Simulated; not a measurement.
# Ta12F: the cost of one run

Computed with an electronic-structure code (DFT PBE, scalar-relativistic, plane waves, PAW, unless a step's input says otherwise).

7 further runs of the same task are left out: 2 that didn't finish, 5 set aside as unsound or not needed.

### Step 1. The structure to begin with

Symmetry: Fm-3m, No. 225, cubic system. Conventional cell: a = 4.223 Å, b = 4.223 Å, c = 4.223 Å, α = 90.00°, β = 90.00°, γ = 90.00°. Ta (site symmetry m-3m) has 12 Ta at 2.99 Å in its first shell of neighbours.

Structure file:

```xyz
1
Lattice="0.0000 2.1115 2.1115 2.1115 0.0000 2.1115 2.1115 2.1115 0.0000" Properties=species:S:1:pos:R:3 pbc="T T T"
Ta    0.0000    0.0000    0.0000
```

This cell was relaxed beforehand with the same method: volume 18.83 Å³/atom, gap on the mesh none (metal).

### Step 3. Plan of the scan

Atoms count from 1 in the order of the input.

F is moved over the surface cell; relaxed at each place: the height of the adsorbate's atoms; substrate rigid; the origin of the map has the adsorbate above Ta9.

The axes are (1) position of F13 along the first surface vector, from above Ta9: 6 values from 0.000 to 0.833, periodic; (2) position of F13 along the second surface vector, from above Ta9: 6 values from 0.000 to 0.833, periodic.

Relaxed at each point: the height of the adsorbate's atoms; substrate rigid. Points are written as (first, second).

The two vectors of the plane (Å): (2.986, 0.000, 0.000); (-1.493, 2.586, 0.000).

(The set-up runs are not shown.)

### Step 4. Point (0/6, 0/6) of the map's two axes

Contents of input.yaml:

```yaml
crystal:
  lattice:
    - [5.9723607034, 0.0, 0.0]
    - [-2.9861803517, 5.1722160897, 0.0]
    - [0.0, 0.0, 20.3075820724]
  atoms:
    - { symbol: Ta, position: [0.3333333333, 0.1666666667, 0.1969707662] }
    - { symbol: Ta, position: [0.3333333333, 0.6666666667, 0.1969707662] }
    - { symbol: Ta, position: [0.8333333333, 0.1666666667, 0.1969707662] }
    - { symbol: Ta, position: [0.8333333333, 0.6666666667, 0.1969707662] }
    - { symbol: Ta, position: [0.1666666667, 0.3333333333, 0.3153261433] }
    - { symbol: Ta, position: [0.1666666667, 0.8333333333, 0.3153261433] }
    - { symbol: Ta, position: [0.6666666667, 0.3333333333, 0.3153261433] }
    - { symbol: Ta, position: [0.6666666667, 0.8333333333, 0.3153261433] }
    - { symbol: Ta, position: [0.0, 0.0, 0.4337090472] }
    - { symbol: Ta, position: [0.0, 0.5, 0.4337090472] }
    - { symbol: Ta, position: [0.5, 0.0, 0.4337090472] }
    - { symbol: Ta, position: [0.5, 0.5, 0.4337090472] }
    - { symbol: F, position: [0.0, 0.0, 0.545982384] }
basis:
  ecutwfc: 420
kpoints:
  mp_grid: { grid: [6, 6, 1] }
hamiltonian:
  xc: pbe
  pseudopotentials: { kind: paw, paw: { folder: soft_1 } }
scf:
  occupations: { method: gaussian, width: 0.1 }
output:
  forces: true
  eigenvalues: true
relax:
  adjacent_minimum: "off"
  f_tol: 0.025
  max_steps: 16
  constraints:
    - { sites: [0, 1, 2, 3, 4, 5, 6, 7, 8, 9, 10, 11] }
    - { sites: [12], fix: xy }
efield:
  axis: 3
  dipole_correction: true
  ramp_width: 0.04
```

Launch:

```console
$ dft run input.yaml --threads 4 --pin off --max-ram 12288MiB --backend cpu --events-out ev --progress --plain --runs-dir out
```

**Question.** How long does this run take on 4 threads of Arm Neoverse N1, shared host, and how much memory does it need?

About 2.1 min, with a peak of 1.5 GiB.
